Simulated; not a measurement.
# Cu3P2: from a guess to a relaxed structure, part 2 of 3

Where does this trial cell of Cu3P2 go when cell and atoms are let free?

DFT PBE, scalar-relativistic, plane waves, PAW.

**4. Full relaxation**

The end of the coarse run is made exact in the group found at a tolerance of 0.06 Å and reduced to its primitive cell.

input.yaml

```yaml
crystal:
  lattice:
    - [4.3657716873, 0.0, 0.0]
    - [0.0, 4.3657716873, 0.0]
    - [0.0, 0.0, 4.3657716873]
  atoms:
    - { symbol: Cu, position: [0.0, 0.5, 0.5] }
    - { symbol: Cu, position: [0.5, 0.0, 0.5] }
    - { symbol: Cu, position: [0.5, 0.5, 0.0] }
    - { symbol: P, position: [0.5, 0.5, 0.5] }
    - { symbol: P, position: [0.0, 0.0, 0.0] }
basis:
  ecutwfc: 420
kpoints:
  mp_grid: { grid: [8, 8, 8] }
hamiltonian:
  xc: pbe
scf:
  occupations: { method: gaussian, width: 0.1 }
output:
  forces: true
  stress: true
  eigenvalues: true
  write_density: true
  write_potential: true
  elf: true
  volumetric_format: npy
relax:
  adjacent_minimum: "off"
  f_tol: 0.01
  max_steps: 80
  cell: { stress_tol: 0.05 }
```

Started as:

```bash
> dft run input.yaml --threads 1 --pin off --max-ram 2048MiB --backend cpu --events-out ev --progress --plain --runs-dir out
```

What it wrote:

```text
Warning: RAYON_NUM_THREADS=1 ignored (pool sized by the plan → 1); use --threads N
Engine: dft, x86_64-unknown-linux-gnu
Pseudopotentials: kind: paw
Pseudopotential: Cu, paw, valence charge 19, recommended cutoff 420 eV (normal), Cu.paw
Pseudopotential: P, paw, valence charge 5, recommended cutoff 420 eV (normal), P.paw
Functional definition: PBE
  parameter kappa = 0.804
  parameter beta = 0.06672455060314922
  exchange = pbe_x(kappa = kappa, mu = beta*pi^2/3)
  correlation = pbe_c(beta = beta)
Crystal: 5 atoms, lattice volume = 83.211 Å³
Basis set: ecut = 420 eV, 1647 PW (Γ), exchange–correlation on 60×60×60 points (8 copies of the dense FFT grid, shifted against one another)
Bands: 41, of which v1, the nominal top of the filled ones, is band 34 counted from 1 (33 counted from 0)
Symmetry: 48 space group operations
Space group: Pm-3m (ITA 221), of the structure as read, at distance tolerance 4.4e-5 Å
k-points: 35 of 512
Non-local potential: Cu, projectors of the file, l = 0: 3, l = 1: 2, l = 2: 3, l = 3: 1
Non-local potential: P, projectors of the file, l = 0: 2, l = 1: 2, l = 2: 2
PAW form: soft (Blöchl's): semilocal exchange-correlation on the pseudo side does not see the compensation charge
PAW one-centre angular grid: Cu, 590 points (default); XC on 64 Gauss nodes
PAW one-centre angular grid: P, 110 points (default); XC on 64 Gauss nodes
Initial density: superposition of atomic densities (neutral atoms: chi_scale 0, normalization atom), corrected by the library's trained network
Initial wavefunctions: pseudopotential atomic-orbital guess
Functional: x = pbe(κ = 0.804, μ = 0.2195149727645171), c = pbe(β = 0.06672455060314922)
SCF iter   1: F=—  HF=-21384.138126 eV  |F-HF|=—  |Δ(HF+E_count)|=         —  Δρ=4.13e-3  dr2=4.26e-2  ethr=1.77e-3  ⟨swp⟩=6.4  Hψ=5992  notcnv=0  defer=7
preconditioner: auto → Kerker (q_TF=auto, 2.632 Å⁻¹)  [metal: Δε(μ)=0.020 eV  Ē_g=7.676 eV  σ=0.100 eV  W_gap=0.11  n_scr=26 (ndim 8)  ℏωp=26.7 eV  f_vac=0.000  D(μ)=4.61/eV (n_scr^D=32)]
SCF iter   2: F=—  HF=-21384.133340 eV  |F-HF|=—  |Δ(HF+E_count)|=   4.79e-3  Δρ=2.23e-3  dr2=1.53e-2  ethr=6.36e-5  ⟨swp⟩=1.9  Hψ=1967  notcnv=0  defer=9
SCF iter   3: F=—  HF=-21384.130575 eV  |F-HF|=—  |Δ(HF+E_count)|=   2.77e-3  Δρ=1.04e-3  dr2=1.75e-3  ethr=2.28e-5  ⟨swp⟩=2.0  Hψ=1841  notcnv=0  defer=9
SCF iter   4: F=—  HF=-21384.130289 eV  |F-HF|=—  |Δ(HF+E_count)|=   2.86e-4  Δρ=4.48e-4  dr2=1.33e-4  ethr=2.61e-6  ⟨swp⟩=2.1  Hψ=1957  notcnv=0  defer=10
SCF iter   5: F=—  HF=-21384.130271 eV  |F-HF|=—  |Δ(HF+E_count)|=   1.77e-5  Δρ=1.01e-4  dr2=9.40e-6  ethr=1.99e-7  ⟨swp⟩=2.0  Hψ=2099  notcnv=0  defer=10
SCF iter   6: F=—  HF=-21384.130238 eV  |F-HF|=—  |Δ(HF+E_count)|=   3.37e-5  Δρ=3.33e-5  dr2=1.32e-6  ethr=1.40e-8  ⟨swp⟩=2.5  Hψ=2486  notcnv=0  defer=10
SCF iter   7: F=—  HF=-21384.130238 eV  |F-HF|=—  |Δ(HF+E_count)|=   1.99e-7  Δρ=1.74e-5  dr2=3.45e-7  ethr=1.97e-9  ⟨swp⟩=2.4  Hψ=2578  notcnv=0  defer=10
SCF iter   8: F=-21384.130238 eV  HF=-21384.130238 eV  |F-HF|=5.61e-8  |Δ(HF+E_count)|=   7.23e-8  Δρ=6.10e-6  dr2=4.76e-8  ethr=1.49e-10  ⟨swp⟩=14.8  Hψ=10660  notcnv=0
SCF 1 converged in 8 iterations: F = -21384.130238 eV  dr2 = 4.76e-8
relax step   1: F+E_penalty+E_count = -21384.13023763 eV  Δ(F+E_penalty+E_count) = +0.000e0 eV  max|allowed force component| = 7.860e-29 eV/Å  Δτ_max = 0.0000 Å  P = -0.480 GPa  Ω = 83.211 Å³  (8 SCF iters, dr2 threshold 1.00e-7 eV, accepted)
Crystal: 5 atoms, lattice volume = 82.935 Å³
Initial density: handed on by an earlier stage of this run
Initial wavefunctions: those handed on with the density
iter 1 solved again at ethr=9.18e-7 eV; its pass at ethr=3.10e-3 eV (dr2=6.15e-4 eV) is discarded
SCF iter   1: F=—  HF=-21384.131076 eV  |F-HF|=—  |Δ(HF+E_count)|=         —  Δρ=1.02e-3  dr2=6.82e-4  ethr=9.18e-7  ⟨swp⟩=2.8  Hψ=5822  notcnv=0
preconditioner: auto → Kerker (q_TF=auto, 2.633 Å⁻¹)  [metal: Δε(μ)=0.015 eV  Ē_g=7.735 eV  σ=0.100 eV  W_gap=0.08  n_scr=26 (ndim 8)  ℏωp=26.7 eV  f_vac=0.000  D(μ)=4.74/eV (n_scr^D=32)]
SCF iter   2: F=—  HF=-21384.130985 eV  |F-HF|=—  |Δ(HF+E_count)|=   9.04e-5  Δρ=1.88e-4  dr2=4.80e-5  ethr=9.18e-7  ⟨swp⟩=2.2  Hψ=1905  notcnv=0
SCF iter   3: F=—  HF=-21384.130937 eV  |F-HF|=—  |Δ(HF+E_count)|=   4.81e-5  Δρ=1.57e-4  dr2=2.69e-5  ethr=7.16e-8  ⟨swp⟩=2.1  Hψ=2052  notcnv=0
SCF iter   4: F=—  HF=-21384.130932 eV  |F-HF|=—  |Δ(HF+E_count)|=   5.14e-6  Δρ=3.79e-5  dr2=9.87e-7  ethr=4.01e-8  ⟨swp⟩=2.1  Hψ=2032  notcnv=0
iter 5 did not close the SCF: its close was put off for the readings that it lacked (scf_convergence_deferred on its scf_iter line)
SCF iter   5: F=-21384.130932 eV  HF=-21384.130932 eV  |F-HF|=4.03e-8  |Δ(HF+E_count)|=   3.35e-7  Δρ=6.73e-6  dr2=8.15e-8  ethr=1.47e-9  ⟨swp⟩=2.0  Hψ=2190  notcnv=0
SCF iter   6: F=-21384.130932 eV  HF=-21384.130932 eV  |F-HF|=3.71e-9  |Δ(HF+E_count)|=   2.28e-9  Δρ=1.74e-6  dr2=4.16e-9  ethr=1.22e-10  ⟨swp⟩=9.8  Hψ=10594  notcnv=0
SCF 2 converged in 6 iterations: F = -21384.130932 eV  dr2 = 4.16e-9
  Residual-converged pass: ⟨swp⟩=1.0  Hψ=1576  notcnv=0  max |occ|·‖R‖ = 7.0e-9 eV (tolerance 1.0e-8 eV)  dr2=4.16e-9  dr2_onsite=6.11e-9  max |Δocc| = 7.9e-12
relax step   2: F+E_penalty+E_count = -21384.13093249 eV  Δ(F+E_penalty+E_count) = -6.949e-4 eV  max|allowed force component| = 1.142e-29 eV/Å  Δτ_max = 0.0000 Å  P = -0.195 GPa  Ω = 82.935 Å³  energy of the carried Pulay correction = +1.121e-4 eV  (6 SCF iters, dr2 threshold 5.00e-7 eV, accepted)
Crystal: 5 atoms, lattice volume = 82.748 Å³
iter 1 solved again at ethr=4.24e-7 eV; its pass at ethr=3.10e-3 eV (dr2=2.84e-4 eV) is discarded
SCF iter   1: F=—  HF=-21384.131200 eV  |F-HF|=—  |Δ(HF+E_count)|=         —  Δρ=6.92e-4  dr2=3.15e-4  ethr=4.24e-7  ⟨swp⟩=2.8  Hψ=5823  notcnv=0
preconditioner: auto → Kerker (q_TF=auto, 2.634 Å⁻¹)  [metal: Δε(μ)=0.015 eV  Ē_g=7.749 eV  σ=0.100 eV  W_gap=0.08  n_scr=26 (ndim 8)  ℏωp=26.8 eV  f_vac=0.000  D(μ)=4.73/eV (n_scr^D=32)]
SCF iter   2: F=—  HF=-21384.131166 eV  |F-HF|=—  |Δ(HF+E_count)|=   3.38e-5  Δρ=1.31e-4  dr2=2.31e-5  ethr=4.24e-7  ⟨swp⟩=2.4  Hψ=2006  notcnv=0
SCF iter   3: F=—  HF=-21384.131124 eV  |F-HF|=—  |Δ(HF+E_count)|=   4.17e-5  Δρ=1.08e-4  dr2=1.26e-5  ethr=3.45e-8  ⟨swp⟩=2.1  Hψ=2048  notcnv=0
SCF iter   4: F=—  HF=-21384.131122 eV  |F-HF|=—  |Δ(HF+E_count)|=   2.40e-6  Δρ=2.57e-5  dr2=4.78e-7  ethr=1.89e-8  ⟨swp⟩=2.1  Hψ=1985  notcnv=0
iter 5 did not close the SCF: its close was put off for the readings that it lacked (scf_convergence_deferred on its scf_iter line)
SCF iter   5: F=-21384.131122 eV  HF=-21384.131122 eV  |F-HF|=1.92e-8  |Δ(HF+E_count)|=   1.62e-7  Δρ=4.58e-6  dr2=3.83e-8  ethr=7.14e-10  ⟨swp⟩=2.0  Hψ=2182  notcnv=0
SCF iter   6: F=-21384.131122 eV  HF=-21384.131122 eV  |F-HF|=1.07e-9  |Δ(HF+E_count)|=  8.00e-10  Δρ=1.30e-6  dr2=2.18e-9  ethr=5.71e-11  ⟨swp⟩=9.3  Hψ=10403  notcnv=0
SCF 3 converged in 6 iterations: F = -21384.131122 eV  dr2 = 2.18e-9
relax step   3: F+E_penalty+E_count = -21384.13112197 eV  Δ(F+E_penalty+E_count) = -1.895e-4 eV  max|allowed force component| = 1.775e-29 eV/Å  Δτ_max = 0.0000 Å  P = +0.002 GPa  Ω = 82.748 Å³  energy of the carried Pulay correction = +1.885e-4 eV  (6 SCF iters, dr2 threshold 9.49e-8 eV, accepted)
Initial wavefunctions: pseudopotential atomic-orbital guess (no wavefunctions were taken with the density)
iter 1 solved again at ethr=1.48e-7 eV; its pass at ethr=3.10e-3 eV (dr2=9.90e-5 eV) is discarded
SCF iter   1: F=—  HF=-21384.130924 eV  |F-HF|=—  |Δ(HF+E_count)|=         —  Δρ=1.37e-5  dr2=1.92e-8  ethr=1.48e-7  ⟨swp⟩=3.9  Hψ=9968  notcnv=0
eigensolver tolerance schedule: the retry pair's looser diagonalisation over-reported the residual by 5141.64 of it (diagonalisation noise at 0.32 of the residual, at the tolerance the schedule requests for it); recorded, not acted on — ethr = c·dr2/N_el stays at c = 1.0e-1
preconditioner: auto → Kerker (q_TF=auto, 2.634 Å⁻¹)  [metal: Δε(μ)=0.018 eV  Ē_g=7.754 eV  σ=0.100 eV  W_gap=0.10  n_scr=26 (ndim 8)  ℏωp=26.8 eV  f_vac=0.000  D(μ)=4.74/eV (n_scr^D=32)]
SCF iter   2: F=—  HF=-21384.130885 eV  |F-HF|=—  |Δ(HF+E_count)|=   3.84e-5  Δρ=1.29e-5  dr2=8.03e-8  ethr=2.87e-11  ⟨swp⟩=3.7  Hψ=3492  notcnv=0
SCF iter   3: F=—  HF=-21384.130885 eV  |F-HF|=—  |Δ(HF+E_count)|=   3.86e-9  Δρ=3.77e-6  dr2=4.90e-9  ethr=2.87e-11  ⟨swp⟩=2.0  Hψ=2105  notcnv=0
SCF iter   4: F=—  HF=-21384.130885 eV  |F-HF|=—  |Δ(HF+E_count)|=   1.58e-9  Δρ=1.21e-6  dr2=3.49e-10  ethr=7.31e-12  ⟨swp⟩=2.0  Hψ=2144  notcnv=0
iter 5 did not close the SCF: its close was put off for the readings that it lacked (scf_convergence_deferred on its scf_iter line)
SCF iter   5: F=-21384.130885 eV  HF=-21384.130885 eV  |F-HF|=3.64e-12  |Δ(HF+E_count)|=  2.11e-10  Δρ=3.21e-7  dr2=4.88e-11  ethr=1.00e-12  ⟨swp⟩=1.6  Hψ=1514  notcnv=0
SCF iter   6: F=-21384.130885 eV  HF=-21384.130885 eV  |F-HF|=3.64e-12  |Δ(HF+E_count)|=  2.18e-11  Δρ=7.86e-8  dr2=6.07e-12  ethr=1.00e-12  ⟨swp⟩=8.0  Hψ=8274  notcnv=0
SCF 4 converged in 6 iterations: F = -21384.130885 eV  dr2 = 6.07e-12
relax step   4: F+E_penalty+E_count = -21384.13088521 eV  Δ(F+E_penalty+E_count) = +2.368e-4 eV  max|allowed force component| = 1.359e-29 eV/Å  Δτ_max = 0.0000 Å  P = +0.004 GPa  Ω = 82.748 Å³  stress off target by 3.81e-3 GPa  SCF on the basis re-selected at this cell (its energy is not comparable with the rows above)  (6 SCF iters)
basis re-selected at this cell: Δ(F+E_penalty+E_count) = +2.368e-4 eV, ΔP = +0.002 GPa vs the last step (what re-selecting the basis moved, of the pressure what is left beyond the Pulay correction that the steps carried, after the strain that the cell walked since its last selection, with what the two solves' SCF thresholds leave and, on support functions, any second-order correction that the steps lacked; it is no measure of the basis error at this ecutwfc). This SCF's stress stands 3.81e-3 GPa from its target on what of the cell is left free (relax.cell.stress_tol is 5.00e-2 GPa) and its largest allowed force component is 1.36e-29 eV/Å (relax.f_tol is 1.00e-2 eV/Å): within both
SCF converged after 6 iterations
Free energy (F): -21384.130885 eV
Harris-Foulkes:  -21384.130885 eV  (|F-HF|=3.64e-12)
Internal energy: -21384.107193 eV  (E = F + TS)
E sigma→0 (E₀):  -21384.119039 eV
Entropy (-TS):   -0.023693 eV (-4.739 meV/atom)
Fermi energy:    10.076481 eV
--- Per-component energies (eV) ---
  E_band       = -1427.715427
  E_kinetic    = 1035.378819
  E_local      = -16227.482390  (includes V_loc(G=0)·N_el)
  E_nonlocal   = 1251.590585
  E_hartree    = 7183.084662
  E_xc         = -386.333800
  E_vxc        = -461.092902  (∫ρ·V_xc dr)
  E_paw        = -6139.120089  (= ΣΔE_a)
  E_vpaw       = -1392.279594  (= ΣTr[D̂ρ^β])
  E_aug_tail   = 0.000782  (compensation charges beyond the density's cutoff)
  E_ewald      = -8101.225761
  E_smearing   = -0.023693  (= −TS)
  E_closure    = -0.000000  (closes the sum)
  Σ components = -21384.130885   (vs F -21384.130885, Δ=0.00e0)
--- Forces (eV/Å), atoms counted from 1 ---
  atom   1  Cu     0.00000000     0.00000000    -0.00000000
  atom   2  Cu     0.00000000    -0.00000000     0.00000000
  atom   3  Cu     0.00000000    -0.00000000     0.00000000
  atom   4  P     -0.00000000     0.00000000     0.00000000
  atom   5  P     -0.00000000     0.00000000    -0.00000000
  max |Σ_I F_I| component: 1.62e-29 eV/Å
--- Stress (GPa, compression-positive) ---
        0.003812      -0.000000       0.000000
       -0.000000       0.003812      -0.000000
        0.000000      -0.000000       0.003812
  P = ⅓ Tr σ = 0.0038 GPa (0.038 kbar)
--- Band table (eV; the first three rows and the last of 35) ---
  k-point 0: bands = ["-102.7009", "-102.7004", "-102.7004", "-60.3590", "-60.3590", "-60.3590", "-59.9498", "-59.9498", "-59.9498", "-59.9490", "-59.9490", "-59.9490", "-2.7592", "0.5667", "6.1312", "6.1312", "6.1312", "6.2511", "6.2511", "6.2511", "6.7086", "6.7086", "6.8606", "6.8606", "7.4617", "7.4617", "7.4617", "7.5764", "7.5764", "7.5764", "7.5842", "7.8397", "9.9601", "9.9601", "9.9601", "11.4175", "11.4175", "13.6532", "18.2262", "18.2262", "18.2262"]
  k-point 1: bands = ["-102.7009", "-102.7004", "-102.7004", "-60.3591", "-60.3590", "-60.3590", "-59.9498", "-59.9498", "-59.9498", "-59.9490", "-59.9490", "-59.9490", "-2.6832", "0.5466", "5.5086", "5.9788", "5.9788", "6.2609", "6.3611", "6.3611", "6.7104", "6.7136", "6.9040", "7.0493", "7.4477", "7.4477", "7.4530", "7.5765", "7.6587", "7.6764", "7.6764", "7.8194", "9.8090", "9.9810", "9.9810", "11.4855", "11.8932", "14.0947", "17.0234", "17.1004", "17.1004"]
  k-point 2: bands = ["-102.7008", "-102.7004", "-102.7004", "-60.3591", "-60.3590", "-60.3590", "-59.9498", "-59.9497", "-59.9497", "-59.9491", "-59.9491", "-59.9490", "-2.4784", "0.4596", "4.7847", "5.8009", "5.8009", "6.2852", "6.3422", "6.4384", "6.4384", "6.7142", "7.0208", "7.1605", "7.3902", "7.3902", "7.4312", "7.5766", "7.7598", "7.8238", "7.9739", "7.9739", "9.5862", "9.9846", "9.9846", "11.6896", "13.1314", "15.0860", "15.6021", "16.3438", "16.3438"]
  k-point 34: bands = ["-102.7005", "-102.7005", "-102.7005", "-60.3653", "-60.3562", "-60.3562", "-59.9523", "-59.9523", "-59.9523", "-59.9466", "-59.9466", "-59.9466", "-1.0189", "0.8640", "3.5192", "3.5192", "3.5192", "6.8361", "6.8361", "6.8361", "7.0162", "7.0162", "7.0162", "7.0264", "7.0264", "7.0264", "7.5151", "7.5979", "7.5979", "7.7001", "7.7001", "7.7001", "8.8666", "8.8666", "8.8666", "15.8411", "15.8411", "15.8411", "17.8610", "17.8610", "17.8610"]
--- Relaxed structure (3 steps of the walk, 3 accepted, 1 SCFs on fresh bases) ---
  F+E_penalty+E_count = -21384.13088521 eV   max|allowed force component| = 1.359e-29 eV/Å   (the final SCF, on the basis selected at the relaxed cell)
  cell:  # Å, volume = 82.7477 Å³
    - [4.357646743256763, 2.0543252740130515e-33, 6.419766481290786e-35]
    - [2.0222264416065976e-33, 4.357646743256763, 0.0]
    - [9.62964972193618e-35, 0.0, 4.357646743256763]
  atoms:
    - { symbol: Cu, position: [4.5377998559502666e-37, 0.5, 0.5] }
    - { symbol: Cu, position: [0.5, -3.159227741335128e-38, 0.5] }
    - { symbol: Cu, position: [0.5, 0.5, -1.8668163959597886e-38] }
    - { symbol: P, position: [0.5, 0.5, 0.5] }
    - { symbol: P, position: [-1.5279174192168558e-36, 2.6279030799763534e-37, 2.8720252549021042e-39] }
```

Run time: 31 s. Hardware: 1 thread of Intel Xeon Platinum 8488C (Sapphire Rapids), shared host; peak memory 0.47 GiB.

The steps of the relaxation:

```csv
step,energy from step 1 (eV/cell),largest force component (eV/Å),pressure (GPa),volume (Å³)
1,0.0000,0.0000,-0.48,83.21
2,-0.0007,0.0000,-0.19,82.94
3,-0.0009,0.0000,0.00,82.75
4,-0.0006,0.0000,0.00,82.75
```

Step 1 is the start. Step 4 repeats the geometry before it on a plane-wave basis chosen anew for that cell, so its energy need not be comparable with the rows above.

|  | before | after | change |
| --- | --- | --- | --- |
| a (Å) | 4.366 | 4.358 | -0.2 % |
| b (Å) | 4.366 | 4.358 | -0.2 % |
| c (Å) | 4.366 | 4.358 | -0.2 % |
| volume (Å³/atom) | 16.64 | 16.55 | -0.6 % |
| shortest distance (Å) | 2.183 | 2.179 | -0.2 % |
| space group (0.01 Å) | Pm-3m | Pm-3m | same |

Forces and stress were held to the start's 48 operations: a distortion of lower symmetry was not tested.

Density in a lattice plane of the grid's cell (edges 4.36 and 4.36 Å, at 0.500 of the third edge), which holds Cu and P.

Values in e/Å³, 12 rows by 12 columns:
```
 0.07  0.06  0.09  0.20  1.11  8.00 21.63  8.00  1.11  0.20  0.09  0.06
 0.09  0.09  0.10  0.16  0.38  1.18  2.12  1.18  0.38  0.16  0.10  0.09
 0.24  0.20  0.16  0.19  0.32  0.52  0.64  0.52  0.32  0.19  0.16  0.20
 2.08  1.11  0.38  0.32  0.48  0.68  0.76  0.68  0.48  0.32  0.38  1.11
21.91  8.00  1.18  0.52  0.68  0.60  0.38  0.60  0.68  0.52  1.18  8.00
70.12 21.63  2.12  0.64  0.76  0.38  0.07  0.38  0.76  0.64  2.12 21.63
21.91  8.00  1.18  0.52  0.68  0.60  0.38  0.60  0.68  0.52  1.18  8.00
 2.08  1.11  0.38  0.32  0.48  0.68  0.76  0.68  0.48  0.32  0.38  1.11
 0.24  0.20  0.16  0.19  0.32  0.52  0.64  0.52  0.32  0.19  0.16  0.20
 0.09  0.09  0.10  0.16  0.38  1.18  2.12  1.18  0.38  0.16  0.10  0.09
 0.07  0.06  0.09  0.20  1.11  8.00 21.63  8.00  1.11  0.20  0.09  0.06
 0.08  0.07  0.09  0.24  2.08 21.91 70.12 21.91  2.08  0.24  0.09  0.07
```
Columns run along the first of these edges and rows up along the second, over one cell in 12 and 12 even steps from the bottom left corner. Atoms in the plane (fractional): Cu at (0.00, 0.50), Cu at (0.50, 1.00), P at (0.50, 0.50).

ELF in the same plane.

Ten even steps from ' ' (0.01) to '@' (0.92):
```
      ..........::--++##%%##++--::..........    
      ............::--======--::............    
....................::::::::::..................
............::::::::::::::::::::::::::..........
..........::----====++++++++++====----::........
..........::==++**######%%######**++==::........
::::::....::==**##%%##########%%##**==::....::::
++==--::..::==##%%##++::::::++##%%##==::..::--==
%%##++::::::++##%%++..      ..++%%##++::::::++##
@@@@**--::::++####++          ++####++::::--**@@
%%##++::::::++##%%++..      ..++%%##++::::::++##
++==--::..::==##%%##++::::::++##%%##==::..::--==
::::::....::==**##%%##########%%##**==::....::::
..........::==++**######%%######**++==::........
..........::----====++++++++++====----::........
............::::::::::::::::::::::::::..........
....................::::::::::..................
      ............::--======--::............    
      ..........::--++##%%##++--::..........    
        ........::--**@@@@@@**--::........      
```
Columns run along the first of these edges and rows up along the second, over one cell in 24 and 20 even steps from the bottom left corner. Atoms in the plane (fractional): Cu at (0.00, 0.50), Cu at (0.50, 1.00), P at (0.50, 0.50).

Both are smooth fields of the valence electrons: close to the nuclei they are not physical.

Outside the cores ELF peaks at 0.84 in the shell around P, 0.8 Å from P; 0.81 on the P–Cu line, 0.8 Å from P.

**5. Changed: pseudopotentials.kind nc, ecutwfc left out**

Edit input.yaml of step 4 so:

```diff
@@ -11,4 +11,2 @@
     - { symbol: P, position: [0.0, 0.0, 0.0] }
-basis:
-  ecutwfc: 420
 kpoints:
@@ -17,2 +15,3 @@
   xc: pbe
+  pseudopotentials: { kind: nc }
 scf:
@@ -21,8 +20,4 @@
   forces: true
+  eigenvalues: true
   stress: true
-  eigenvalues: true
-  write_density: true
-  write_potential: true
-  elf: true
-  volumetric_format: npy
 relax:
```

Started as:

```bash
> dft run input.yaml --threads 1 --pin off --max-ram 2048MiB --backend cpu --events-out ev --progress --plain --runs-dir out
```

What it wrote (excerpt; [...] marks lines left out):

```text
Warning: RAYON_NUM_THREADS=1 ignored (pool sized by the plan → 1); use --threads N
[...]
Pseudopotentials: kind: nc
Pseudopotential: Cu, nc, valence charge 19, recommended cutoff 1251.723767 eV (normal), Cu.nc.paw
Pseudopotential: P, nc, valence charge 5, recommended cutoff 598.650497 eV (normal), P.nc.paw
[... 1 set-up line as earlier in the session ...]
[...]
Crystal: 5 atoms, lattice volume = 83.211 Å³
[...]
  cell:  # Å, volume = 82.7606 Å³
    - [4.357872779401023, -6.419766481290786e-35, 0.0]
    - [-6.419766481290786e-35, 4.357872779401023, -7.222237291452136e-35]
    - [0.0, -7.222237291452136e-35, 4.357872779401023]
  atoms:
    - { symbol: Cu, position: [1.8380961296223153e-37, 0.5, 0.5] }
    - { symbol: Cu, position: [0.5, 4.882442887494245e-38, 0.5] }
    - { symbol: Cu, position: [0.5, 0.5, -7.180063159324592e-39] }
    - { symbol: P, position: [0.5, 0.5, 0.5] }
    - { symbol: P, position: [-5.91637189772522e-37, -1.4360121747442105e-39, 8.616075702651372e-38] }
```

Run time: 2.3 min. Hardware: 1 thread of Intel Xeon Platinum 8488C (Sapphire Rapids), shared host; peak memory 0.72 GiB.

```csv
run,ending,energy change,pressure (GPa),gap (eV),force (eV/Å),cycles,time
step 4,converged,-,0.0,0.00,0.00,-,31 s
variant,converged,not comparable,0.0,0.00,0.00,-,2.3 min
```

After a change of potentials the difference of the totals has no physical meaning.

(Part 2 of 3 ends here.)
